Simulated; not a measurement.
**OsSb2 (CdI2 type): from the first guess to the electronic structure**

Task: find the zero-pressure cell of OsSb2 (CdI2 type) and describe its electrons. The start comes from a prototype table, not from a measured structure.

Method: DFT PBE, scalar-relativistic, plane waves, PAW.

1 further run of the same task is left out (it didn't finish). Runs told in other sessions of the task aren't counted.

## Step 1: Starting point

The structure is trigonal, space group P-3m1 (No. 164). Conventional cell: a = 3.591 Å, b = 3.591 Å, c = 5.793 Å, α = 90.00°, β = 90.00°, γ = 120.00°. Os (site symmetry -3m) has 6 Sb at 2.54 Å in its first shell of neighbours. Around Sb (site symmetry 3m) lie 3 Os at 2.54 Å.

Coordinates:

```
Os Sb
1.0
     3.59073    0.00000    0.00000
    -1.79537    3.10967    0.00000
     0.00000    0.00000    5.79260
Os Sb
1 2
Direct
  0.00000 0.00000 0.00000
  0.33333 0.66667 0.25200
  0.66667 0.33333 0.74800
```

## Step 2: Relaxing cell and atoms

The input, input.yaml:

```yaml
crystal:
  lattice:
    - [3.590732436, 0.0, 0.0]
    - [-1.795366218, 3.1096655077, 0.0]
    - [0.0, 0.0, 5.7925966655]
  atoms:
    - { symbol: Os, position: [0.0, 0.0, 0.0] }
    - { symbol: Sb, position: [0.3333333333, 0.6666666667, 0.252] }
    - { symbol: Sb, position: [0.6666666667, 0.3333333333, 0.748] }
basis:
  ecutwfc: 420
  ecutrho_ratio: 4
kpoints:
  mp_grid: { grid: [12, 12, 6] }
hamiltonian:
  xc: pbe
scf:
  occupations: { method: gaussian, width: 0.05 }
output:
  forces: true
  stress: true
  eigenvalues: true
relax:
  f_tol: 0.01
  max_steps: 60
  cell: { stress_tol: 0.04 }
```

On the command line:

```console
> dft run input.yaml --threads 2 --pin off --max-ram 2662MiB --backend cpu --events-out ev --progress --plain --runs-dir out
```

Standard output:

```text
Warning: RAYON_NUM_THREADS=2 ignored (pool sized by the plan → 2); use --threads N
Engine: dft, aarch64-unknown-linux-gnu
Pseudopotentials: kind: paw
Pseudopotential: Os, paw, valence charge 16, recommended cutoff 420 eV (normal), Os.paw
Pseudopotential: Sb, paw, valence charge 15, recommended cutoff 420 eV (normal), Sb.paw
Functional definition: PBE
  parameter kappa = 0.804
  parameter beta = 0.06672455060314922
  exchange = pbe_x(kappa = kappa, mu = beta*pi^2/3)
  correlation = pbe_c(beta = beta)
Crystal: 3 atoms, lattice volume = 64.680 Å³
Basis set: ecut = 420 eV, 1243 PW (Γ), exchange–correlation on 50×50×80 points (8 copies of the dense FFT grid, shifted against one another)
Bands: 28, of which v1, the nominal top of the filled ones, is band 23 counted from 1 (22 counted from 0)
Symmetry: 12 space group operations
Space group: P-3m1 (ITA 164), of the structure as read, at distance tolerance 4.0e-5 Å
k-points: 100 of 864
Non-local potential: Os, projectors of the file, l = 0: 3, l = 1: 2, l = 2: 2, l = 3: 1
Non-local potential: Sb, projectors of the file, l = 0: 2, l = 1: 2, l = 2: 2, l = 3: 2
PAW form: soft (Blöchl's): semilocal exchange-correlation on the pseudo side does not see the compensation charge
PAW one-centre angular grid: Os, 590 points (default); XC on 64 Gauss nodes
PAW one-centre angular grid: Sb, 590 points (default); XC on 64 Gauss nodes
Initial density: superposition of atomic densities (neutral atoms: chi_scale 0, normalization atom), corrected by the library's trained network
Initial wavefunctions: pseudopotential atomic-orbital guess
Functional: x = pbe(κ = 0.804, μ = 0.2195149727645171), c = pbe(β = 0.06672455060314922)
SCF iter   1: F=—  HF=-24351.727933 eV  |F-HF|=—  |Δ(HF+E_count)|=         —  Δρ=3.32e-3  dr2=8.42e-3  ethr=1.77e-3  ⟨swp⟩=6.2  Hψ=12283  notcnv=0
preconditioner: auto → Kerker (q_TF=auto, 2.578 Å⁻¹)  [metal: Δε(μ)=0.022 eV  Ē_g=8.039 eV  σ=0.050 eV  W_gap=0.24  n_scr=22 (ndim 8)  ℏωp=19.6 eV  f_vac=0.007  D(μ)=1.96/eV (n_scr^D=22)]
SCF iter   2: F=—  HF=-24351.727852 eV  |F-HF|=—  |Δ(HF+E_count)|=   8.11e-5  Δρ=2.07e-3  dr2=3.54e-3  ethr=1.83e-5  ⟨swp⟩=1.9  Hψ=4054  notcnv=0  defer=1
SCF iter   3: F=—  HF=-24351.727531 eV  |F-HF|=—  |Δ(HF+E_count)|=   3.21e-4  Δρ=3.40e-4  dr2=2.02e-4  ethr=7.70e-6  ⟨swp⟩=2.0  Hψ=3623  notcnv=0  defer=1
SCF iter   4: F=—  HF=-24351.727516 eV  |F-HF|=—  |Δ(HF+E_count)|=   1.49e-5  Δρ=1.63e-4  dr2=5.69e-5  ethr=4.39e-7  ⟨swp⟩=1.1  Hψ=2775  notcnv=0  defer=1
SCF iter   5: F=—  HF=-24351.727500 eV  |F-HF|=—  |Δ(HF+E_count)|=   1.60e-5  Δρ=5.14e-5  dr2=4.42e-6  ethr=1.24e-7  ⟨swp⟩=2.0  Hψ=3412  notcnv=0  defer=1
SCF iter   6: F=—  HF=-24351.727500 eV  |F-HF|=—  |Δ(HF+E_count)|=   8.88e-8  Δρ=1.70e-5  dr2=3.22e-7  ethr=9.60e-9  ⟨swp⟩=2.1  Hψ=3606  notcnv=0  defer=1
SCF iter   7: F=-24351.727500 eV  HF=-24351.727500 eV  |F-HF|=1.07e-8  |Δ(HF+E_count)|=   9.53e-8  Δρ=5.55e-6  dr2=2.81e-8  ethr=2.17e-10  ⟨swp⟩=7.8  Hψ=10906  notcnv=0
SCF 1 converged in 7 iterations: F = -24351.727500 eV  dr2 = 2.81e-8
relax step   1: F+E_penalty+E_count = -24351.72750006 eV  Δ(F+E_penalty+E_count) = +0.000e0 eV  max|allowed force component| = 3.121e0 eV/Å  Δτ_max = 0.0000 Å  P = +21.572 GPa  Ω = 64.680 Å³  (7 SCF iters, dr2 threshold 1.00e-7 eV, accepted)
Crystal: 3 atoms, lattice volume = 70.992 Å³
Basis set: ecut = 420 eV, 1387 PW (Γ), exchange–correlation on 50×50×80 points (8 copies of the dense FFT grid, shifted against one another)
Initial density: handed on by an earlier stage of this run
Initial wavefunctions: those handed on with the density
SCF iter   1: F=—  HF=-24352.543391 eV  |F-HF|=—  |Δ(HF+E_count)|=         —  Δρ=3.16e-2  dr2=2.08e0  ethr=3.10e-3  ⟨swp⟩=6.2  Hψ=12064  notcnv=0
preconditioner: auto → Kerker (q_TF=auto, 2.538 Å⁻¹)  [metal: Δε(μ)=0.006 eV  Ē_g=7.026 eV  σ=0.050 eV  W_gap=0.07  n_scr=22 (ndim 8)  ℏωp=18.7 eV  f_vac=0.001  D(μ)=5.03/eV (n_scr^D=54)]
SCF iter   2: F=—  HF=-24352.418608 eV  |F-HF|=—  |Δ(HF+E_count)|=   1.25e-1  Δρ=1.69e-2  dr2=6.36e-1  ethr=3.10e-3  ⟨swp⟩=1.0  Hψ=3602  notcnv=0
SCF iter   3: F=—  HF=-24352.361780 eV  |F-HF|=—  |Δ(HF+E_count)|=   5.68e-2  Δρ=2.90e-3  dr2=1.91e-2  ethr=1.38e-3  ⟨swp⟩=2.0  Hψ=3125  notcnv=0  defer=8
SCF iter   4: F=—  HF=-24352.361230 eV  |F-HF|=—  |Δ(HF+E_count)|=   5.50e-4  Δρ=8.47e-4  dr2=4.97e-4  ethr=4.14e-5  ⟨swp⟩=1.8  Hψ=3267  notcnv=0  defer=66
SCF iter   5: F=—  HF=-24352.361314 eV  |F-HF|=—  |Δ(HF+E_count)|=   8.39e-5  Δρ=1.69e-4  dr2=3.52e-5  ethr=1.08e-6  ⟨swp⟩=2.0  Hψ=3616  notcnv=0  defer=66
SCF iter   6: F=—  HF=-24352.361317 eV  |F-HF|=—  |Δ(HF+E_count)|=   3.05e-6  Δρ=6.68e-5  dr2=3.95e-6  ethr=7.65e-8  ⟨swp⟩=2.0  Hψ=3582  notcnv=0  defer=66
SCF iter   7: F=—  HF=-24352.361318 eV  |F-HF|=—  |Δ(HF+E_count)|=   5.56e-7  Δρ=1.94e-5  dr2=5.60e-7  ethr=8.58e-9  ⟨swp⟩=2.1  Hψ=3824  notcnv=0  defer=66
SCF iter   8: F=-24352.361318 eV  HF=-24352.361318 eV  |F-HF|=2.42e-8  |Δ(HF+E_count)|=   3.97e-8  Δρ=6.01e-6  dr2=5.91e-8  ethr=6.52e-10  ⟨swp⟩=8.5  Hψ=11459  notcnv=0
SCF 2 converged in 8 iterations: F = -24352.361318 eV  dr2 = 5.91e-8
relax step   2: F+E_penalty+E_count = -24352.36131777 eV  Δ(F+E_penalty+E_count) = -6.338e-1 eV  max|allowed force component| = 7.894e-1 eV/Å  Δτ_max = 0.1949 Å  P = -4.074 GPa  Ω = 70.992 Å³  energy of the carried Pulay correction = -2.553e-3 eV  (8 SCF iters, dr2 threshold 3.00e-7 eV, accepted)
Crystal: 3 atoms, lattice volume = 71.326 Å³
Basis set: ecut = 420 eV, 1411 PW (Γ), exchange–correlation on 50×50×80 points (8 copies of the dense FFT grid, shifted against one another)
iter 1 solved again at ethr=1.85e-4 eV; its pass at ethr=3.10e-3 eV (dr2=8.52e-2 eV) is discarded
SCF iter   1: F=—  HF=-24352.433284 eV  |F-HF|=—  |Δ(HF+E_count)|=         —  Δρ=6.84e-3  dr2=8.38e-2  ethr=1.85e-4  ⟨swp⟩=1.1  Hψ=14616  notcnv=0
preconditioner: auto → Kerker (q_TF=auto, 2.536 Å⁻¹)  [metal: Δε(μ)=0.034 eV  Ē_g=7.163 eV  σ=0.050 eV  W_gap=0.36  n_scr=22 (ndim 8)  ℏωp=18.7 eV  f_vac=0.003  D(μ)=2.02/eV (n_scr^D=22)]
SCF iter   2: F=—  HF=-24352.427327 eV  |F-HF|=—  |Δ(HF+E_count)|=   5.96e-3  Δρ=3.81e-3  dr2=2.82e-2  ethr=1.82e-4  ⟨swp⟩=1.0  Hψ=2800  notcnv=0
SCF iter   3: F=—  HF=-24352.424519 eV  |F-HF|=—  |Δ(HF+E_count)|=   2.81e-3  Δρ=4.89e-4  dr2=4.19e-4  ethr=6.13e-5  ⟨swp⟩=1.0  Hψ=2803  notcnv=0
SCF iter   4: F=—  HF=-24352.424518 eV  |F-HF|=—  |Δ(HF+E_count)|=   3.45e-7  Δρ=1.57e-4  dr2=2.38e-5  ethr=9.10e-7  ⟨swp⟩=2.0  Hψ=3349  notcnv=0
SCF iter   5: F=—  HF=-24352.424494 eV  |F-HF|=—  |Δ(HF+E_count)|=   2.40e-5  Δρ=4.51e-5  dr2=3.94e-6  ethr=5.16e-8  ⟨swp⟩=2.8  Hψ=4843  notcnv=0
SCF iter   6: F=-24352.424494 eV  HF=-24352.424494 eV  |F-HF|=4.93e-8  |Δ(HF+E_count)|=   1.76e-7  Δρ=1.45e-5  dr2=2.22e-7  ethr=6.52e-10  ⟨swp⟩=4.8  Hψ=12173  notcnv=0
SCF 3 converged in 6 iterations: F = -24352.424494 eV  dr2 = 2.22e-7
relax step   3: F+E_penalty+E_count = -24352.42449389 eV  Δ(F+E_penalty+E_count) = -6.318e-2 eV  max|allowed force component| = 1.624e-1 eV/Å  Δτ_max = 0.0687 Å  P = -1.585 GPa  Ω = 71.326 Å³  energy of the carried Pulay correction = -2.681e-3 eV  (6 SCF iters, dr2 threshold 3.00e-7 eV, accepted)
Crystal: 3 atoms, lattice volume = 69.447 Å³
iter 1 solved again at ethr=1.62e-5 eV; its pass at ethr=3.10e-3 eV (dr2=7.44e-3 eV) is discarded
SCF iter   1: F=—  HF=-24352.429031 eV  |F-HF|=—  |Δ(HF+E_count)|=         —  Δρ=1.83e-3  dr2=7.57e-3  ethr=1.62e-5  ⟨swp⟩=1.0  Hψ=14738  notcnv=0
preconditioner: auto → Kerker (q_TF=auto, 2.547 Å⁻¹)  [metal: Δε(μ)=0.014 eV  Ē_g=7.300 eV  σ=0.050 eV  W_gap=0.16  n_scr=22 (ndim 8)  ℏωp=18.9 eV  f_vac=0.001  D(μ)=1.95/eV (n_scr^D=22)]
SCF iter   2: F=—  HF=-24352.428530 eV  |F-HF|=—  |Δ(HF+E_count)|=   5.01e-4  Δρ=1.02e-3  dr2=2.60e-3  ethr=1.62e-5  ⟨swp⟩=1.0  Hψ=2800  notcnv=0
SCF iter   3: F=—  HF=-24352.428278 eV  |F-HF|=—  |Δ(HF+E_count)|=   2.52e-4  Δρ=1.72e-4  dr2=5.39e-5  ethr=5.65e-6  ⟨swp⟩=1.1  Hψ=2815  notcnv=0
SCF iter   4: F=—  HF=-24352.428264 eV  |F-HF|=—  |Δ(HF+E_count)|=   1.38e-5  Δρ=5.75e-5  dr2=3.66e-6  ethr=1.17e-7  ⟨swp⟩=2.0  Hψ=3449  notcnv=0
SCF iter   5: F=—  HF=-24352.428265 eV  |F-HF|=—  |Δ(HF+E_count)|=   6.00e-7  Δρ=1.85e-5  dr2=5.88e-7  ethr=7.96e-9  ⟨swp⟩=2.2  Hψ=3860  notcnv=0
SCF iter   6: F=-24352.428265 eV  HF=-24352.428265 eV  |F-HF|=7.30e-9  |Δ(HF+E_count)|=   7.02e-8  Δρ=5.84e-6  dr2=4.56e-8  ethr=6.52e-10  ⟨swp⟩=5.8  Hψ=11026  notcnv=0
SCF 4 converged in 6 iterations: F = -24352.428265 eV  dr2 = 4.56e-8
relax step   4: F+E_penalty+E_count = -24352.42826507 eV  Δ(F+E_penalty+E_count) = -3.771e-3 eV  max|allowed force component| = 1.581e-2 eV/Å  Δτ_max = 0.0090 Å  P = +0.852 GPa  Ω = 69.447 Å³  energy of the carried Pulay correction = -1.950e-3 eV  (6 SCF iters, dr2 threshold 3.00e-7 eV, accepted)
Crystal: 3 atoms, lattice volume = 69.821 Å³
iter 1 solved again at ethr=6.36e-6 eV; its pass at ethr=3.10e-3 eV (dr2=2.93e-3 eV) is discarded
SCF iter   1: F=—  HF=-24352.431200 eV  |F-HF|=—  |Δ(HF+E_count)|=         —  Δρ=1.13e-3  dr2=2.46e-3  ethr=6.36e-6  ⟨swp⟩=2.0  Hψ=15833  notcnv=0
preconditioner: auto → Kerker (q_TF=auto, 2.545 Å⁻¹)  [metal: Δε(μ)=0.001 eV  Ē_g=7.262 eV  σ=0.050 eV  W_gap=0.01  n_scr=22 (ndim 8)  ℏωp=18.9 eV  f_vac=0.002  D(μ)=2.35/eV (n_scr^D=22)]
SCF iter   2: F=—  HF=-24352.431014 eV  |F-HF|=—  |Δ(HF+E_count)|=   1.86e-4  Δρ=6.17e-4  dr2=7.82e-4  ethr=5.36e-6  ⟨swp⟩=1.0  Hψ=2800  notcnv=0
SCF iter   3: F=—  HF=-24352.430924 eV  |F-HF|=—  |Δ(HF+E_count)|=   9.07e-5  Δρ=8.71e-5  dr2=1.44e-5  ethr=1.70e-6  ⟨swp⟩=1.2  Hψ=2834  notcnv=0
SCF iter   4: F=—  HF=-24352.430903 eV  |F-HF|=—  |Δ(HF+E_count)|=   2.08e-5  Δρ=2.67e-5  dr2=5.79e-7  ethr=3.13e-8  ⟨swp⟩=2.0  Hψ=3543  notcnv=0
iter 5 did not close the SCF: its close was put off for the readings that it lacked (scf_convergence_deferred on its scf_iter line)
SCF iter   5: F=-24352.430903 eV  HF=-24352.430903 eV  |F-HF|=1.89e-8  |Δ(HF+E_count)|=   2.63e-8  Δρ=7.35e-6  dr2=6.97e-8  ethr=1.26e-9  ⟨swp⟩=2.8  Hψ=4766  notcnv=0
SCF iter   6: F=-24352.430903 eV  HF=-24352.430903 eV  |F-HF|=1.95e-9  |Δ(HF+E_count)|=   5.38e-9  Δρ=2.14e-6  dr2=6.74e-9  ethr=1.52e-10  ⟨swp⟩=2.6  Hψ=9098  notcnv=0
SCF 5 converged in 6 iterations: F = -24352.430903 eV  dr2 = 6.74e-9
relax step   5: F+E_penalty+E_count = -24352.43090292 eV  Δ(F+E_penalty+E_count) = -2.638e-3 eV  max|allowed force component| = 1.037e-2 eV/Å  Δτ_max = 0.0041 Å  P = +0.437 GPa  Ω = 69.821 Å³  energy of the carried Pulay correction = -2.097e-3 eV  (6 SCF iters, dr2 threshold 3.00e-7 eV, accepted)
Crystal: 3 atoms, lattice volume = 70.245 Å³
iter 1 solved again at ethr=3.02e-7 eV; its pass at ethr=3.10e-3 eV (dr2=1.39e-4 eV) is discarded
SCF iter   1: F=—  HF=-24352.431306 eV  |F-HF|=—  |Δ(HF+E_count)|=         —  Δρ=3.17e-4  dr2=1.45e-4  ethr=3.02e-7  ⟨swp⟩=3.0  Hψ=14604  notcnv=0
preconditioner: auto → Kerker (q_TF=auto, 2.542 Å⁻¹)  [metal: Δε(μ)=0.002 eV  Ē_g=7.239 eV  σ=0.050 eV  W_gap=0.02  n_scr=22 (ndim 8)  ℏωp=18.8 eV  f_vac=0.002  D(μ)=2.28/eV (n_scr^D=22)]
SCF iter   2: F=—  HF=-24352.431282 eV  |F-HF|=—  |Δ(HF+E_count)|=   2.48e-5  Δρ=1.84e-4  dr2=5.13e-5  ethr=3.02e-7  ⟨swp⟩=1.0  Hψ=2800  notcnv=0
SCF iter   3: F=—  HF=-24352.431279 eV  |F-HF|=—  |Δ(HF+E_count)|=   2.90e-6  Δρ=3.09e-5  dr2=1.44e-6  ethr=1.12e-7  ⟨swp⟩=1.2  Hψ=2828  notcnv=0
iter 4 did not close the SCF: its close was put off for the readings that it lacked (scf_convergence_deferred on its scf_iter line)
SCF iter   4: F=-24352.431279 eV  HF=-24352.431279 eV  |F-HF|=1.41e-8  |Δ(HF+E_count)|=   2.14e-7  Δρ=1.07e-5  dr2=1.42e-7  ethr=3.14e-9  ⟨swp⟩=2.3  Hψ=3969  notcnv=0
iter 5 did not close the SCF: its close was put off for the readings that it lacked (scf_convergence_deferred on its scf_iter line)
SCF iter   5: F=-24352.431279 eV  HF=-24352.431279 eV  |F-HF|=2.04e-9  |Δ(HF+E_count)|=   1.55e-8  Δρ=4.19e-6  dr2=2.62e-8  ethr=3.08e-10  ⟨swp⟩=2.9  Hψ=4987  notcnv=0
SCF iter   6: F=-24352.431279 eV  HF=-24352.431279 eV  |F-HF|=4.37e-10  |Δ(HF+E_count)|=   3.90e-9  Δρ=1.18e-6  dr2=2.04e-9  ethr=5.70e-11  ⟨swp⟩=1.8  Hψ=7153  notcnv=0
SCF 6 converged in 6 iterations: F = -24352.431279 eV  dr2 = 2.04e-9
relax step   6: F+E_penalty+E_count = -24352.43127885 eV  Δ(F+E_penalty+E_count) = -3.759e-4 eV  max|allowed force component| = 1.340e-3 eV/Å  Δτ_max = 0.0046 Å  P = +0.006 GPa  Ω = 70.245 Å³  energy of the carried Pulay correction = -2.263e-3 eV  (6 SCF iters, dr2 threshold 3.00e-7 eV, accepted)
Initial wavefunctions: pseudopotential atomic-orbital guess (no wavefunctions were taken with the density)
iter 1 solved again at ethr=6.28e-8 eV; its pass at ethr=3.10e-3 eV (dr2=2.89e-5 eV) is discarded
SCF iter   1: F=—  HF=-24352.432563 eV  |F-HF|=—  |Δ(HF+E_count)|=         —  Δρ=3.40e-4  dr2=2.72e-6  ethr=6.28e-8  ⟨swp⟩=3.7  Hψ=19178  notcnv=0
preconditioner: auto → Kerker (q_TF=auto, 2.542 Å⁻¹)  [metal: Δε(μ)=0.014 eV  Ē_g=7.240 eV  σ=0.050 eV  W_gap=0.16  n_scr=22 (ndim 8)  ℏωp=18.8 eV  f_vac=0.002  D(μ)=2.26/eV (n_scr^D=22)]
SCF iter   2: F=—  HF=-24352.432858 eV  |F-HF|=—  |Δ(HF+E_count)|=   2.95e-4  Δρ=1.73e-4  dr2=6.96e-7  ethr=5.92e-9  ⟨swp⟩=1.1  Hψ=2913  notcnv=0
SCF iter   3: F=—  HF=-24352.432969 eV  |F-HF|=—  |Δ(HF+E_count)|=   1.10e-4  Δρ=3.12e-6  dr2=1.42e-9  ethr=1.51e-9  ⟨swp⟩=2.9  Hψ=5033  notcnv=0
SCF iter   4: F=—  HF=-24352.432969 eV  |F-HF|=—  |Δ(HF+E_count)|=   1.26e-8  Δρ=9.00e-7  dr2=2.74e-10  ethr=3.08e-12  ⟨swp⟩=2.0  Hψ=4576  notcnv=0
SCF iter   5: F=—  HF=-24352.432969 eV  |F-HF|=—  |Δ(HF+E_count)|=   1.16e-9  Δρ=2.04e-7  dr2=4.55e-11  ethr=1.00e-12  ⟨swp⟩=1.0  Hψ=2800  notcnv=0
SCF iter   6: F=-24352.432969 eV  HF=-24352.432969 eV  |F-HF|=3.64e-12  |Δ(HF+E_count)|=  3.64e-12  Δρ=6.44e-8  dr2=6.52e-12  ethr=1.00e-12  ⟨swp⟩=6.1  Hψ=11278  notcnv=0
SCF 7 converged in 6 iterations: F = -24352.432969 eV  dr2 = 6.52e-12
relax step   7: F+E_penalty+E_count = -24352.43296853 eV  Δ(F+E_penalty+E_count) = -1.690e-3 eV  max|allowed force component| = 1.779e-3 eV/Å  Δτ_max = 0.0000 Å  P = -0.019 GPa  Ω = 70.245 Å³  stress off target by 1.92e-2 GPa  SCF on the basis re-selected at this cell (its energy is not comparable with the rows above)  (6 SCF iters)
basis re-selected at this cell: Δ(F+E_penalty+E_count) = -1.690e-3 eV, ΔP = -0.025 GPa vs the last step (what re-selecting the basis moved, of the pressure what is left beyond the Pulay correction that the steps carried, after the strain that the cell walked since its last selection, with what the two solves' SCF thresholds leave and, on support functions, any second-order correction that the steps lacked; it is no measure of the basis error at this ecutwfc). This SCF's stress stands 1.92e-2 GPa from its target on what of the cell is left free (relax.cell.stress_tol is 4.00e-2 GPa) and its largest allowed force component is 1.78e-3 eV/Å (relax.f_tol is 1.00e-2 eV/Å): within both
SCF converged after 6 iterations
Free energy (F): -24352.432969 eV
Harris-Foulkes:  -24352.432969 eV  (|F-HF|=3.64e-12)
Internal energy: -24352.430145 eV  (E = F + TS)
E sigma→0 (E₀):  -24352.431557 eV
Entropy (-TS):   -0.002824 eV (-0.941 meV/atom)
Fermi energy:    13.428145 eV
--- Per-component energies (eV) ---
  E_band       = -472.577429
  E_kinetic    = 979.687775
  E_local      = -4431.919374  (includes V_loc(G=0)·N_el)
  E_nonlocal   = 724.954167
  E_hartree    = 1967.092695
  E_xc         = -543.408680
  E_vxc        = -476.378996  (∫ρ·V_xc dr)
  E_paw        = -18165.318718  (= ΣΔE_a)
  E_vpaw       = -1203.106440  (= ΣTr[D̂ρ^β])
  E_aug_tail   = -0.000066  (compensation charges beyond the density's cutoff)
  E_ewald      = -4883.517944
  E_smearing   = -0.002824  (= −TS)
  E_closure    = 0.000000  (closes the sum)
  Σ components = -24352.432969   (vs F -24352.432969, Δ=0.00e0)
--- Forces (eV/Å), atoms counted from 1 ---
  atom   1  Os     0.00000000     0.00000000     0.00000000
  atom   2  Sb    -0.00000000     0.00000000    -0.00177946
  atom   3  Sb     0.00000000    -0.00000000     0.00177946
  max |Σ_I F_I| component: 9.25e-18 eV/Å
--- Stress (GPa, compression-positive) ---
       -0.019180      -0.000000       0.000000
        0.000000      -0.019180      -0.000000
        0.000000      -0.000000      -0.017749
  P = ⅓ Tr σ = -0.0187 GPa (-0.187 kbar)
--- Band table (eV; the first three rows and the last of 100) ---
  k-point 0: bands = ["-71.8763", "-31.3957", "-31.3676", "-31.3676", "-15.4709", "-15.4709", "-15.4484", "-15.4484", "-15.4237", "-15.4237", "-15.4090", "-15.4065", "-15.4022", "-15.4022", "1.3405", "4.5835", "7.4338", "10.4625", "10.4625", "12.0988", "12.0988", "12.3557", "16.2833", "16.2833", "16.8749", "17.6769", "17.6769", "19.0161"]
  k-point 1: bands = ["-71.8762", "-31.3957", "-31.3676", "-31.3676", "-15.4688", "-15.4688", "-15.4495", "-15.4495", "-15.4226", "-15.4226", "-15.4102", "-15.4053", "-15.4043", "-15.4043", "1.4625", "4.0976", "8.0657", "10.4781", "10.4781", "12.0944", "12.0944", "12.3054", "16.0341", "16.0341", "16.2342", "18.0306", "18.0306", "19.1329"]
  k-point 2: bands = ["-71.8762", "-31.3957", "-31.3676", "-31.3676", "-15.4636", "-15.4636", "-15.4524", "-15.4524", "-15.4199", "-15.4199", "-15.4115", "-15.4095", "-15.4095", "-15.4039", "1.8205", "3.2440", "9.2773", "10.5102", "10.5102", "12.0770", "12.0857", "12.0857", "15.1222", "15.6852", "15.6852", "18.6586", "18.6586", "19.4752"]
  k-point 99: bands = ["-71.8756", "-31.3928", "-31.3861", "-31.3861", "-15.4491", "-15.4491", "-15.4483", "-15.4420", "-15.4250", "-15.4207", "-15.4207", "-15.4098", "-15.3851", "-15.3851", "4.6348", "4.6348", "9.0041", "9.0041", "9.1343", "10.3117", "11.5490", "11.5490", "12.7515", "13.3852", "13.3852", "18.0076", "18.0076", "20.6544"]
--- Relaxed structure (6 steps of the walk, 6 accepted, 1 SCFs on fresh bases) ---
  F+E_penalty+E_count = -24352.43296853 eV   max|allowed force component| = 1.779e-3 eV/Å   (the final SCF, on the basis selected at the relaxed cell)
  cell:  # Å, volume = 70.2448 Å³
    - [3.705784069284907, 0.0, 0.0]
    - [-1.8528920346424536, 3.209303144940402, 1.989311966067868e-32]
    - [0.0, 3.7056338801144887e-32, 5.906406106230799]
  atoms:
    - { symbol: Os, position: [6.555527092187165e-35, -1.1869459682199748e-66, 8.98417536806218e-19] }
    - { symbol: Sb, position: [0.3333333333333333, 0.6666666666666666, 0.27382462843065014] }
    - { symbol: Sb, position: [0.6666666666666667, 0.3333333333333333, 0.7261753715693499] }
```

Wall time 36 s (2 threads of Arm Neoverse V1, shared host); peak memory 0.46 GiB.

Step by step:

```tsv
step	energy from step 1 (meV/atom)	largest force component (eV/Å)	pressure (GPa)	volume (Å³/atom)
1	0.0	3.121	21.57	21.560
2	-211.3	0.789	-4.07	23.664
3	-232.3	0.162	-1.59	23.775
4	-233.6	0.016	0.85	23.149
5	-234.5	0.010	0.44	23.274
6	-234.6	0.001	0.01	23.415
7	-235.2	0.002	-0.02	23.415
```

Step 1 is the start. Step 7 repeats the geometry before it on a plane-wave basis chosen anew for the final cell, which shifts the energy by -0.6 meV/atom.

This gives: volume 23.415 Å³/atom, pressure -0.02 GPa, a metal on this mesh.

(Continued in part 2 of 2.)
